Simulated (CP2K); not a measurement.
# C2H7NSSi (SMILES NC(=S)C[SiH3]) at PM3

What is the energy change on altering one bond length of C2H7NSSi at PM3? 

Program for the calculation: CP2K 2026.2.

2 further runs of the same task are left out: 2 set aside as unsound or not needed.

### 1 The molecule

C2H7NSSi has 12 atoms, charge 0, and is taken as a singlet. As SMILES, `NC(=S)C[SiH3]`. The shape is that of a GFN2-xTB optimisation. This is one conformer, not always the lowest.

Bond lengths: N1–C2 1.345 Å, C2–S3 1.643 Å, C2–C4 1.478 Å, C4–Si5 1.922 Å, N1–H6 1.006 Å, N1–H7 1.006 Å, C4–H8 1.088 Å, C4–H9 1.091 Å, Si5–H10 1.456 Å, Si5–H11 1.462 Å, Si5–H12 1.466 Å. Some angles: N1–C2–S3 120.2°, N1–C2–C4 117.2°, S3–C2–C4 122.5°, C2–C4–Si5 109.8°, C2–N1–H6 122.0°, C2–N1–H7 118.9°, C2–C4–H8 109.4°, C2–C4–H9 110.8°, Si5–C4–H8 108.4°, Si5–C4–H9 109.8°.

### 2 Energy and gradient at PM3

mol.inp reads:

```
&FORCE_EVAL
 METHOD Quickstep
 &DFT
  CHARGE 0
  MULTIPLICITY 1
  &QS
   METHOD PM3
   EPS_DEFAULT 1.0E-10
   &SE
    &COULOMB
     CUTOFF [angstrom] 50
     RC_RANGE [angstrom] 0
    &END
    &EXCHANGE
     CUTOFF [angstrom] 50
     RC_RANGE [angstrom] 0
    &END
   &END
  &END
  &POISSON
   PERIODIC NONE
   POISSON_SOLVER ANALYTIC
  &END
  &SCF
   SCF_GUESS ATOMIC
   EPS_SCF 1.0E-07
   MAX_SCF 40
   &OT ON
    MINIMIZER DIIS
    PRECONDITIONER FULL_ALL
   &END
   &OUTER_SCF
    EPS_SCF 1.0E-07
    MAX_SCF 8
   &END
  &END
  &PRINT
   &MOMENTS
    PERIODIC F
    REFERENCE COM
    MAX_MOMENT 1
   &END
   &MO_CUBES
    NLUMO 5
    NHOMO -1
    WRITE_CUBE F
   &END
   &HIRSHFELD OFF
   &END
  &END
 &END
 &SUBSYS
  &CELL
   ABC [angstrom] 13.5 14.3 13.4
   PERIODIC NONE
  &END
  &COORD
   N      6.516325     8.574345     7.980970
   C      6.958435     7.304415     7.978900
   S      8.513325     6.968685     8.390210
   C      6.010255     6.259955     7.538580
   Si     6.143765     6.018715     5.636820
   H      5.570495     8.809225     7.731360
   H      7.152215     9.309725     8.241110
   H      6.259195     5.317725     8.022570
   H      4.986675     6.526715     7.806910
   H      7.502405     5.626995     5.288390
   H      5.169265     4.990275     5.274140
   H      5.789925     7.296085     5.009790
  &END
 &END
 &PRINT
  &FORCES ON
  &END
 &END
&END

&GLOBAL
 PROJECT mol
 RUN_TYPE ENERGY_FORCE
 PRINT_LEVEL MEDIUM
&END
```

Launch:

```sh
$ OMP_NUM_THREADS=1 cp2k.psmp -i mol.inp > mol.out 2>&1
```

The program printed:

```text
CP2K| version string:                                       CP2K version 2026.2
[...]
 GLOBAL| Method name                                                        CP2K
[...]
 GLOBAL| Run type                                                   ENERGY_FORCE
[...]
                             - Atoms:                                         12
[...]
                             - Spherical basis functions:                     27
[...]
 Number of electrons:                                                         30
[...]
     1 OT DIIS     0.15E+00    0.0     0.35901629       -22.3421919548 -2.23E+01
[...]
    11 OT DIIS     0.15E+00    0.0     0.00000002       -28.1012817852 -1.08E-12
  *** SCF run converged in    11 steps ***
  Core-core repulsion energy [eV]:                           2040.44090161211579
  Core Hamiltonian energy [eV]:                             -1148.04213268742751
  Two-electron integral energy [eV]:                        -3314.14706888448927
  Electronic energy [eV]:                                   -2805.11566712967215
  Total energy [eV]:                                         -764.67476551755647
  Atomic reference energy [eV]:                               765.94504160347037
  Heat of formation [kcal/mol]:                                29.29326475983554
[...]
 SE_DIPOLE| Moment [Debye]          4.96316702      -2.14936090       1.44712363
 SE_DIPOLE| Derivative [a.u.]       0.00000000       0.00000000       0.00000000
 *** WARNING in qs_scf_post_se.F:140 :: Printing of MO cube files not ***
 *** implemented for Semi-Empirical method.                           ***
 ENERGY| Total FORCE_EVAL ( QS ) energy [hartree]            -28.101281785171622
 FORCES| Atomic forces [hartree/bohr]
 FORCES|   Atom     x               y               z               |f|
 FORCES|      1 -1.56809088E-02  3.81789108E-02  1.61748855E-03   4.13054040E-02
 FORCES|      2  1.75083730E-02 -2.15306905E-02 -4.97493117E-03   2.81933272E-02
 FORCES|      3  3.52285099E-03 -2.18033921E-03  2.95562263E-03   5.08921048E-03
 FORCES|      4  1.60853363E-03  5.96938688E-03 -1.04362873E-02   1.21300063E-02
 FORCES|      5 -3.05002514E-03  4.31045155E-03  1.83044409E-02   1.90508584E-02
 FORCES|      6  1.30565233E-02 -1.81488477E-03  3.09791324E-03   1.35411844E-02
 FORCES|      7 -9.54944994E-03 -7.43084669E-03 -3.36879729E-03   1.25601860E-02
 FORCES|      8  2.00477562E-04 -9.58223795E-03  4.24306331E-03   1.04815582E-02
 FORCES|      9 -9.73940431E-03 -2.67651268E-03  1.29555027E-03   1.01832297E-02
 FORCES|     10  7.67719937E-03 -3.08040017E-03 -4.09531807E-03   9.23037841E-03
 FORCES|     11 -4.04049071E-03 -5.11348083E-03 -3.72188393E-03   7.50504306E-03
 FORCES|     12 -1.51367894E-03  4.95064357E-03 -4.91686121E-03   7.13972127E-03
 FORCES| Sum    -1.09634524E-15 -1.72084569E-15 -6.93889390E-18
[...]
```

Run time: 1.4 s. Hardware: 1 thread of Intel Xeon Platinum 8488C (Sapphire Rapids), shared host; peak memory 0.19 GiB.

### 3 The distorted shape

molecule.inp reads:

```
&GLOBAL
 PROJECT_NAME molecule
 RUN_TYPE ENERGY_FORCE
 PRINT_LEVEL MEDIUM
&END GLOBAL
&FORCE_EVAL
 METHOD QS
 &DFT
  &QS
   METHOD PM3
   EPS_DEFAULT 1.0E-10
   &SE
    &COULOMB
     CUTOFF [angstrom] 50
     RC_RANGE [angstrom] 0
    &END COULOMB
    &EXCHANGE
     CUTOFF [angstrom] 50
     RC_RANGE [angstrom] 0
    &END EXCHANGE
   &END SE
  &END QS
  &POISSON
   PERIODIC NONE
   POISSON_SOLVER ANALYTIC
  &END POISSON
  &SCF
   SCF_GUESS ATOMIC
   EPS_SCF 1.0E-07
   MAX_SCF 40
   &OT
    MINIMIZER DIIS
    PRECONDITIONER FULL_ALL
   &END OT
   &OUTER_SCF
    EPS_SCF 1.0E-07
    MAX_SCF 8
   &END OUTER_SCF
  &END SCF
  &PRINT
   &MOMENTS
    PERIODIC F
    REFERENCE COM
    MAX_MOMENT 1
   &END MOMENTS
   &MO_CUBES
    NLUMO 5
    NHOMO -1
    WRITE_CUBE F
   &END MO_CUBES
   &HIRSHFELD OFF
   &END HIRSHFELD
  &END PRINT
 &END DFT
 &SUBSYS
  &CELL
   ABC 13.5 14.3 13.4
   PERIODIC NONE
  &END CELL
  &COORD
   N      6.516325     8.574345     7.980970
   C      6.958435     7.304415     7.978900
   S      8.513325     6.968685     8.390210
   C      6.010255     6.259955     7.538580
   Si     6.143765     6.018715     5.636820
   H      5.570495     8.809225     7.731360
   H      7.152215     9.309725     8.241110
   H      6.259195     5.317725     8.022570
   H      4.986675     6.526715     7.806910
   H      8.317545     5.391976     5.079343
   H      5.169265     4.990275     5.274140
   H      5.789925     7.296085     5.009790
  &END COORD
 &END SUBSYS
 &PRINT
  &FORCES ON
  &END FORCES
 &END PRINT
&END FORCE_EVAL
```

Launch:

```sh
$ OMP_NUM_THREADS=1 cp2k.psmp molecule.inp > molecule.out
```

The program printed:

```text
CP2K| version string:                                       CP2K version 2026.2
[...]
 GLOBAL| Method name                                                        CP2K
[...]
 GLOBAL| Run type                                                   ENERGY_FORCE
[...]
                             - Atoms:                                         12
[...]
                             - Spherical basis functions:                     27
[...]
 Number of electrons:                                                         30
[...]
     1 OT DIIS     0.15E+00    0.0     0.35339034       -22.3656795171 -2.24E+01
[...]
    10 OT DIIS     0.15E+00    0.0     0.00000007       -28.0054242197 -1.26E-12
  *** SCF run converged in    10 steps ***
  Core-core repulsion energy [eV]:                           2021.55579627493967
  Core Hamiltonian energy [eV]:                             -1146.05763209586166
  Two-electron integral energy [eV]:                        -3275.12902537348327
  Electronic energy [eV]:                                   -2783.62214478260285
  Total energy [eV]:                                         -762.06634850766363
  Atomic reference energy [eV]:                               765.94504160347037
  Heat of formation [kcal/mol]:                                89.44479474780249
[...]
 SE_DIPOLE| Moment [Debye]          4.88469436      -2.13874373       1.40085661
 SE_DIPOLE| Derivative [a.u.]       0.00000000       0.00000000       0.00000000
 *** WARNING in qs_scf_post_se.F:140 :: Printing of MO cube files not ***
 *** implemented for Semi-Empirical method.                           ***
 ENERGY| Total FORCE_EVAL ( QS ) energy [hartree]            -28.005424219689694
 FORCES| Atomic forces [hartree/bohr]
 FORCES|   Atom     x               y               z               |f|
 FORCES|      1 -1.56235315E-02  3.81146799E-02  1.58833816E-03   4.12231292E-02
 FORCES|      2  1.72967840E-02 -2.16267088E-02 -5.04535020E-03   2.81486914E-02
 FORCES|      3  3.45812515E-03 -2.42049069E-03  2.48355135E-03   4.89749242E-03
 FORCES|      4  4.81935937E-03  5.20866033E-03 -1.26385063E-02   1.44944199E-02
 FORCES|      5  6.17767890E-02 -1.45639410E-02  1.84839184E-03   6.34972171E-02
 FORCES|      6  1.30713747E-02 -1.80414575E-03  3.11287091E-03   1.35574977E-02
 FORCES|      7 -9.54425409E-03 -7.42181375E-03 -3.37579165E-03   1.25527716E-02
 FORCES|      8  2.04295385E-04 -9.63470629E-03  4.41846166E-03   1.06015143E-02
 FORCES|      9 -1.01277367E-02 -2.72966335E-03  8.28171550E-04   1.05217860E-02
 FORCES|     10 -6.46471438E-02  1.84456161E-02  1.62382419E-02   6.91604977E-02
 FORCES|     11 -1.61822710E-03 -5.65880290E-03 -4.16300768E-03   7.20911521E-03
 FORCES|     12  9.34165575E-04  4.09131626E-03 -5.29537154E-03   6.75666292E-03
 FORCES| Sum    -8.32667268E-17 -7.21644966E-16 -3.33066907E-16
[...]
```

Wall time 1.5 s (1 thread of Intel Xeon Platinum 8488C (Sapphire Rapids), shared host); peak memory 0.19 GiB.

### 4 Summary of results

At PM3:

| quantity | value |
| --- | --- |
| first shape: total energy | -28.10128 Eh |
| first shape: dipole moment | 5.60 D |
| first shape: heat of formation at this unrelaxed shape | 29.3 kcal/mol |
| first shape: largest force on an atom | 2.124 eV/Å |
| distorted shape: total energy | -28.00542 Eh |
| distorted shape: dipole moment | 5.51 D |
| distorted shape: heat of formation at this unrelaxed shape | 89.4 kcal/mol |
| distorted shape: largest force on an atom | 3.556 eV/Å |
| energy change with the Si5–H10 bond stretched from 1.456 to 2.330 Å | 2.608 eV |

What this shows: One bond (distorted shape) is far stretched, which a spin-restricted single reference describes badly. With the Si5–H10 bond stretched from 1.456 to 2.330 Å the energy rises by 2.61 eV (252 kJ/mol). The first shape isn't relaxed at this level, so the change isn't measured from a minimum. A restricted reference can't describe the breaking bond well at this length. The largest force (first shape) is 2.12 eV/Å: the shape isn't a stationary point for this species at this level.
